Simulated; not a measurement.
# C2H7Ga: molecular dynamics, part 2 of 2

Aim: follow the molecule's vibrations and see whether its bonds hold. The start is relaxed first. Runs: 100 steps of 0.25 fs under a Langevin thermostat, set from 400 K to 1200 K by a schedule; 100 steps of 0.5 fs under a Langevin thermostat at 3000 K; 40 steps of 2 fs at constant energy, with velocities drawn for 500 K.

RKS PBE/def2-SVP.

## (10) Positions and forces

Extended XYZ, with forces in eV/Å:

```xyz
10
time_fs=6.0 T=2214 dE=1.5872
Ga    0.030    0.057    0.059    1.506    0.237    2.032
H    -0.658    0.302    1.593    0.803   -0.146   -0.598
H     1.777    0.284   -0.130   -1.789   -0.234   -0.056
C    -1.566   -0.172   -0.970   -1.766    2.416   -0.991
H    -2.388   -0.894   -0.559    1.366    0.776   -0.777
H    -2.018    0.941   -0.537    0.915   -2.458   -0.850
C    -1.511    0.072   -2.531   -1.068   -1.057   -2.315
H    -2.661    0.108   -2.870    2.141    0.736    0.224
H    -0.816    0.959   -2.944   -1.729   -1.216    1.227
H    -1.149   -0.780   -3.305   -0.379    0.947    2.105
10
time_fs=12.5 T=2052 dE=1.7577
Ga    0.052    0.071    0.054    1.118    0.242    2.909
H    -0.967    0.511    1.360    1.037   -0.293   -0.012
H     1.651    0.491    0.388   -1.020   -0.367   -0.804
C    -1.509   -0.272   -0.963    2.228    3.921   -3.925
H    -2.252   -0.835   -0.541   -2.304   -1.949    1.403
H    -1.643    0.789   -0.551   -0.942   -0.513   -0.114
C    -1.590    0.045   -2.500    3.234    0.796    2.236
H    -2.491    0.464   -2.763   -2.973    1.498   -0.624
H    -0.773    0.785   -2.841   -0.841   -0.765    0.547
H    -1.490   -0.774   -3.124    0.462   -2.569   -1.617
10
time_fs=19.0 T=1524 dE=2.6372
Ga    0.089    0.089    0.033   -1.607   -0.704    0.655
H    -0.756    0.621    1.229   -0.402    0.112    1.146
H     1.405    0.391    0.625    2.082    0.141   -0.428
C    -1.505   -0.317   -1.037   -2.178    2.321    4.990
H    -2.290   -1.006   -0.549    1.114    0.469   -0.325
H    -1.867    0.766   -0.447    0.524   -2.374   -1.257
C    -1.671   -0.029   -2.408    0.150    2.605   -5.382
H    -2.452    0.888   -2.767    0.838   -2.775    0.997
H    -0.762    0.655   -2.667   -0.686   -1.500   -0.599
H    -1.754   -1.009   -3.035    0.164    1.705    0.203
10
time_fs=25.0 T=2116 dE=1.6713
Ga    0.116    0.101    0.012   -1.179    0.157    2.370
H    -0.612    0.763    1.430    0.305   -0.258   -0.720
H     1.585    0.116    0.599    0.389   -0.216   -0.927
C    -1.572   -0.318   -0.998   -0.744    0.097    3.116
H    -2.102   -1.203   -0.531    0.499    0.337   -0.206
H    -2.099    0.555   -0.540    0.023   -0.325    0.492
C    -1.727   -0.087   -2.417    4.859   -2.067   -1.915
H    -2.364    0.665   -2.641   -2.350    3.290   -0.871
H    -0.622    0.191   -2.676   -1.891   -0.101   -1.042
H    -2.044   -0.907   -3.054    0.089   -0.914   -0.299
10
time_fs=31.0 T=2502 dE=1.8698
Ga    0.125    0.121    0.008    0.218    0.410    2.191
H    -0.363    1.005    1.434    0.409   -0.491   -1.028
H     1.820   -0.305    0.368   -1.525    0.222   -0.933
C    -1.640   -0.339   -0.947   -1.487    1.973    1.308
H    -1.804   -1.372   -0.498   -0.279    0.651   -0.443
H    -2.464    0.517   -0.409    2.310   -2.668   -1.071
C    -1.768   -0.175   -2.476    0.347    0.891   -1.841
H    -2.530    0.757   -2.697    2.268   -1.660    0.203
H    -0.626   -0.077   -2.944   -2.932    0.185    0.548
H    -2.285   -1.001   -3.099    0.672    0.487    1.065
10
time_fs=37.5 T=3404 dE=0.9440
Ga    0.139    0.137    0.004   -0.408   -1.723   -1.851
H    -0.003    1.152    1.082    0.140    1.140    1.260
H     1.597   -0.710   -0.307   -1.146    0.664    0.141
C    -1.750   -0.385   -0.898    2.501   -1.114   -1.029
H    -1.605   -1.516   -0.644   -0.773    1.351   -0.159
H    -2.570    0.111   -0.293    0.457   -0.488   -0.740
C    -1.865   -0.273   -2.543    0.826   -1.230    1.615
H    -2.351    0.661   -2.734   -0.685    1.044   -0.579
H    -0.973   -0.370   -3.264   -0.288    0.331    1.448
H    -2.476   -1.124   -2.878   -0.623    0.026   -0.107
10
time_fs=44.0 T=2224 dE=1.9713
Ga    0.160    0.138    0.003   -1.845    0.680   -1.097
H     0.343    1.516    1.012    0.102   -1.306   -0.651
H     1.073   -0.846   -0.908    0.343    0.366    0.631
C    -1.766   -0.448   -0.907   -0.838   -0.875    1.212
H    -1.547   -1.554   -0.852    0.036    0.241    0.467
H    -2.836   -0.402   -0.143    2.793    0.361   -2.482
C    -2.011   -0.374   -2.544   -2.033    2.339    3.492
H    -2.323    0.756   -2.787   -0.259   -2.426    0.082
H    -1.148   -0.525   -3.134    1.804   -0.584   -0.702
H    -2.706   -1.263   -2.610   -0.103    1.202   -0.953
10
time_fs=50.0 T=2263 dE=2.3262
Ga    0.175    0.137   -0.011   -2.194    0.666   -2.215
H     0.513    1.520    0.818    0.003   -1.038   -0.056
H     0.743   -0.728   -1.231    1.184    0.019    0.570
C    -1.758   -0.515   -0.962    2.961   -1.800   -1.082
H    -1.412   -1.636   -1.006   -0.159    1.222    0.701
H    -2.628   -0.618   -0.441   -3.111    0.287    2.511
C    -2.155   -0.463   -2.474    4.686    2.834    0.016
H    -2.508    0.555   -2.905    0.689   -1.041    0.587
H    -1.032   -0.760   -2.888   -2.956    0.543   -0.395
H    -2.948   -1.137   -2.634   -1.102   -1.693   -0.637
```

On run 2: Against a set 3000 K the second half averages 2297 K with a spread of 396 K; 195 meV/atom has gone into potential energy, and a thermostat that acts over some 100 fs has not made it up in 50 fs. The bonding pattern survives the run.

## (11) Run 3

40 steps of 2 fs at constant energy, with velocities drawn for 500 K, starting from the last frame of an earlier run, with new velocities.

input.yaml

```yaml
crystal:
  periodic: [false, false, false]
  atoms:
    - { symbol: Ga, position_ang: [0.175292, 0.136912, -0.010483] }
    - { symbol: H, position_ang: [0.513203, 1.519484, 0.817615] }
    - { symbol: H, position_ang: [0.743218, -0.72765, -1.230711] }
    - { symbol: C, position_ang: [-1.758433, -0.51475, -0.962431] }
    - { symbol: H, position_ang: [-1.412064, -1.635551, -1.005993] }
    - { symbol: H, position_ang: [-2.627957, -0.618198, -0.4414] }
    - { symbol: C, position_ang: [-2.15545, -0.462759, -2.473666] }
    - { symbol: H, position_ang: [-2.508347, 0.555389, -2.904723] }
    - { symbol: H, position_ang: [-1.031648, -0.759886, -2.888241] }
    - { symbol: H, position_ang: [-2.948318, -1.13699, -2.634077] }
basis:
  gaussian: { orbitals: def2-SVP }
hamiltonian:
  xc: pbe
md:
  timestep: 2.0
  n_steps: 40
  ensemble: nve
  temperature: 500.0
  initial_velocities: maxwell_boltzmann
  seed: 289898
```

Run with:

```console
$ dft run input.yaml --threads 1 --pin off --max-ram 2048MiB --backend cpu --events-out ev --progress --plain --runs-dir out
```

What it wrote, cut to the lines that bear on the results:

```text
Warning: RAYON_NUM_THREADS=1 ignored (pool sized by the plan → 1); use --threads N
[...]
Functional definition: PBE
[...]
1077 factors; their error is unknown
[...]
mean field -54543.68474347 eV, -2004.4434432851 hartree, gradient 6.0e-5 eV, S^2 0.000000; 0 other end points of the search recorded, 0 dependent functions left out
[...]
reference -54543.68478153 eV, -2004.4434446839 hartree; 25, 25 occupied and 70, 70 virtual orbitals, 1077 factors
md step     0: t =     0.00 fs  T =   500.0 K  F+E_penalty+E_count = -54543.68474347 eV  E_kin = 0.517040 eV  conserved = -54543.16770347 eV  (27 SCF iters)
[...]
md step    10: t =    20.00 fs  T =  1768.4 K  F+E_penalty+E_count = -54545.11259514 eV  E_kin = 1.828669 eV  conserved = -54543.28392657 eV  (27 SCF iters)
[...]
md step    20: t =    40.00 fs  T =  1171.9 K  F+E_penalty+E_count = -54544.51121854 eV  E_kin = 1.211876 eV  conserved = -54543.29934273 eV  (27 SCF iters)
[...]
Total energy: -54544.04703152 eV, -2004.4567571255 hartree
Atom 0 at     0.138272     0.111632    -0.041575 Å, force    -1.334100    -0.552318    -3.142394 eV/Å
Atom 1 at     1.549555    -0.284411     0.416790 Å, force     0.386042    -0.261770     1.272061 eV/Å
Atom 2 at     0.620499     0.643387    -1.550630 Å, force    -0.138926     0.428054     0.432680 eV/Å
Atom 3 at    -1.927337    -0.420005    -0.824688 Å, force     0.692865     2.675375     0.161143 eV/Å
Atom 4 at    -2.214234    -1.374477    -0.350535 Å, force    -0.400843     0.204457     0.223063 eV/Å
Atom 5 at    -2.526299     0.598152    -0.467169 Å, force     0.938197    -2.751027    -0.690510 eV/Å
Atom 6 at    -1.854548    -0.477475    -2.439597 Å, force    -2.766066    -2.947166     3.629796 eV/Å
Atom 7 at    -1.828037     0.515623    -2.725129 Å, force    -0.038933     2.497138    -1.426755 eV/Å
Atom 8 at    -1.023418    -1.047159    -2.806153 Å, force     0.956040    -0.563269    -0.440132 eV/Å
Atom 9 at    -2.862143    -1.059522    -2.701336 Å, force     1.705723     1.270525    -0.018952 eV/Å
Dipole moment:    -0.271746    -0.028949     0.211070 e Å
```

It took 1.9 min on 1 thread of Arm Neoverse V2, shared host; peak memory 0.12 GiB.

## (12) What the atoms did

The trajectory, every 2 steps (energies from step 0):

```csv
time (fs),T (K),potential energy change (meV/atom),total energy change (meV/atom)
0.0,500,0.0,0.00
4.0,818,-40.3,-7.35
8.0,1564,-123.1,-13.02
12.0,1654,-129.4,-10.09
16.0,1556,-111.5,-2.32
20.0,1768,-142.8,-11.62
24.0,1405,-104.4,-10.80
28.0,953,-55.9,-9.06
32.0,775,-33.1,-4.71
36.0,902,-52.3,-10.72
40.0,1172,-82.6,-13.16
44.0,1326,-93.3,-7.91
48.0,1706,-133.4,-8.69
52.0,1688,-133.1,-10.20
56.0,1600,-124.4,-10.71
60.0,1657,-127.8,-8.20
64.0,1267,-85.4,-6.10
68.0,1016,-62.5,-9.19
72.0,834,-47.6,-13.12
76.0,589,-16.7,-7.51
80.0,788,-36.2,-6.45
```

time (fs), T (K) and a bar:
```
      0.0        500 
      4.0        818 #######
      6.0       1062 #############
     10.0       1585 #########################
     14.0       1732 ############################
     18.0       1816 ##############################
     20.0       1768 #############################
     24.0       1405 #####################
     28.0        953 ##########
     32.0        775 ######
     34.0        893 #########
     38.0        911 #########
     42.0       1216 ################
     46.0       1652 ##########################
     48.0       1706 ###########################
     52.0       1688 ###########################
     56.0       1600 #########################
     60.0       1657 ##########################
     62.0       1606 #########################
     66.0       1167 ###############
     70.0        873 #########
     74.0        620 ###
     76.0        589 ##
     80.0        788 #######
```

## (13) Positions and forces

Extended XYZ, with forces in eV/Å:

```xyz
10
time_fs=10.0 T=1585 dE=-1.1750
Ga    0.150    0.122   -0.032   -0.870    0.686   -2.214
H     0.232    1.390    0.947    0.146   -0.515    0.216
H     1.330   -0.495   -0.999   -0.188    0.102    0.809
C    -1.680   -0.460   -0.925    3.940   -1.993   -2.057
H    -1.374   -1.550   -0.762   -0.604    0.407    0.207
H    -2.476   -0.263   -0.315   -2.759    0.703    2.063
C    -2.122   -0.467   -2.432    3.518    1.771   -1.234
H    -2.524    0.551   -2.753    0.218   -0.944    0.152
H    -1.254   -0.785   -3.283   -1.677    0.997    2.274
H    -2.823   -1.238   -2.586   -1.725   -1.212   -0.216
10
time_fs=20.0 T=1768 dE=-1.4279
Ga    0.115    0.114   -0.081    2.043    0.363    0.960
H     0.081    0.987    1.293   -0.433   -0.084   -0.279
H     1.766   -0.197   -0.133   -0.956   -0.095   -0.571
C    -1.552   -0.472   -0.868    0.481   -0.248   -2.084
H    -1.694   -1.415   -0.339    0.100   -1.174   -0.136
H    -2.204    0.114   -0.280   -1.434    1.431    0.771
C    -2.050   -0.456   -2.362    1.707    1.150   -1.106
H    -2.607    0.490   -2.584    0.541    0.067    0.220
H    -1.325   -0.592   -3.327   -1.029    0.112    2.415
H    -2.843   -1.152   -2.488   -1.022   -1.522   -0.192
10
time_fs=30.0 T=984 dE=-0.6479
Ga    0.103    0.110   -0.119    1.059   -0.349    3.385
H    -0.461    0.426    1.492    0.213    0.091   -0.878
H     1.601    0.058    0.284    0.680    0.189   -0.919
C    -1.498   -0.481   -0.851   -1.111    1.917   -1.361
H    -1.908   -1.272   -0.284   -0.355   -1.442    1.416
H    -1.976    0.432   -0.467   -0.580    0.011    0.998
C    -2.022   -0.444   -2.256    3.538    0.124   -1.175
H    -2.443    0.546   -2.363   -0.469    0.584   -0.886
H    -1.074   -0.561   -2.929   -1.852    0.034    0.102
H    -2.745   -1.202   -2.409   -1.123   -1.156   -0.682
10
time_fs=40.0 T=1172 dE=-0.8265
Ga    0.110    0.102   -0.118    1.027   -0.008    1.748
H    -0.791    0.095    1.263    1.183    0.310    0.703
H     1.716    0.415   -0.168   -0.817   -0.062   -0.280
C    -1.581   -0.428   -0.821   -0.068    3.096   -0.381
H    -1.833   -1.160   -0.107   -0.548   -2.161    0.832
H    -2.042    0.439   -0.187    0.085   -0.648   -1.207
C    -1.967   -0.445   -2.234    1.347   -1.461   -2.193
H    -2.362    0.451   -2.624   -0.962    1.895   -0.265
H    -1.157   -0.637   -3.012    0.153    0.130    0.932
H    -2.627   -1.215   -2.572   -1.400   -1.092    0.112
10
time_fs=50.0 T=1765 dE=-1.4096
Ga    0.128    0.094   -0.093   -0.930    0.704    1.312
H    -0.201   -0.023    1.597    0.845    0.056   -1.073
H     1.342    0.722   -0.905    0.096   -0.269    0.201
C    -1.684   -0.335   -0.770   -0.945    2.351   -2.020
H    -1.747   -1.315   -0.352   -0.692   -1.359    0.933
H    -2.463    0.427   -0.243    1.507   -1.739   -0.877
C    -1.959   -0.481   -2.379    1.383   -1.783    3.702
H    -2.385    0.390   -2.717   -0.838    2.959   -1.341
H    -0.996   -0.734   -2.864   -0.401   -0.130   -0.389
H    -2.763   -1.212   -2.476   -0.025   -0.791   -0.446
10
time_fs=60.0 T=1657 dE=-1.2781
Ga    0.141    0.095   -0.059   -0.614    0.627   -0.706
H     0.887   -0.056    1.449   -0.705   -0.027   -1.037
H     0.892    0.718   -1.381    0.234   -0.266    0.605
C    -1.776   -0.291   -0.862   -1.915    0.203    1.304
H    -1.946   -1.312   -0.520    0.143   -0.903    0.731
H    -2.797    0.169   -0.341    2.450   -0.408   -1.092
C    -1.968   -0.484   -2.385    0.987   -2.586    1.459
H    -2.174    0.368   -2.922   -1.051    2.662   -1.542
H    -1.075   -0.885   -2.884    0.774   -0.014    0.083
H    -2.671   -1.331   -2.612   -0.302    0.712    0.195
10
time_fs=70.0 T=873 dE=-0.4719
Ga    0.141    0.104   -0.034    0.177   -0.176   -2.164
H     1.674   -0.153    0.607   -1.277    0.010    0.538
H     0.673    0.548   -1.500    0.202    0.330   -0.063
C    -1.869   -0.357   -0.905   -1.563    2.162    2.596
H    -1.985   -1.317   -0.389   -0.371   -0.451    0.004
H    -2.760    0.377   -0.450    2.175   -1.643   -0.904
C    -1.922   -0.476   -2.406   -1.371   -2.880    1.409
H    -2.091    0.356   -2.993   -0.186    2.918   -1.167
H    -1.017   -0.937   -2.750    0.956   -0.745   -0.715
H    -2.836   -1.144   -2.699    1.258    0.476    0.464
10
time_fs=80.0 T=788 dE=-0.3623
Ga    0.138    0.112   -0.042   -1.334   -0.552   -3.142
H     1.550   -0.284    0.417    0.386   -0.262    1.272
H     0.621    0.643   -1.551   -0.139    0.428    0.433
C    -1.927   -0.420   -0.825    0.693    2.675    0.161
H    -2.214   -1.375   -0.350   -0.401    0.204    0.223
H    -2.526    0.598   -0.467    0.938   -2.751   -0.691
C    -1.855   -0.477   -2.440   -2.766   -2.947    3.630
H    -1.828    0.516   -2.725   -0.039    2.497   -1.427
H    -1.023   -1.047   -2.806    0.956   -0.563   -0.440
H    -2.862   -1.060   -2.701    1.706    1.270   -0.019
```

On run 3: The temperature starts at 500 K and averages 1255 K in the second half, where it ranges from 589 to 1765 K; the start was no minimum (force components up to 4.7 eV/Å), and the potential energy that it sheds (87 meV/atom) turns into motion, which in so few atoms is no thermal temperature. The total energy strays from its start by at most 14.72 meV/atom, 12 % of the mean kinetic energy, which is poor: the step of 2 fs is too long for the fastest motion. No bond forms or breaks.

## (14) Results

This closing draws on all 2 parts.

| quantity | value |
| --- | --- |
| relaxation of the start | 5 moves, 0.110 eV lower |
| run 1: length | 100 steps of 0.25 fs |
| run 1: temperature, first and last step | 360 and 278 K |
| run 1: temperature, second half | mean 354 K, from 256 to 595 K |
| run 1: potential energy, second half | +33 meV/atom from this run's first step |
| run 1: bonds formed or broken | 0 |
| run 2: length | 100 steps of 0.5 fs |
| run 2: temperature, first and last step | 2700 and 2263 K |
| run 2: temperature, second half | mean 2297 K, from 1431 to 3404 K |
| run 2: potential energy, second half | +195 meV/atom from this run's first step |
| run 2: bonds formed or broken | 0 |
| run 3: length | 40 steps of 2 fs |
| run 3: temperature, first and last step | 500 and 788 K |
| run 3: temperature, second half | mean 1255 K, from 589 to 1765 K |
| run 3: potential energy, second half | -87 meV/atom from this run's first step |
| run 3: largest change of the total energy | 14.72 meV/atom |
| run 3: bonds formed or broken | 0 |

**Reading.** Mean temperatures of the second halves: 354 K, 2297 K, 1255 K. No bond formed or broke in any run. A run of 80 fs with 10 atoms shows the motion but fixes no equilibrium value. The nuclei move classically, without zero-point motion, which matters most for hydrogen.
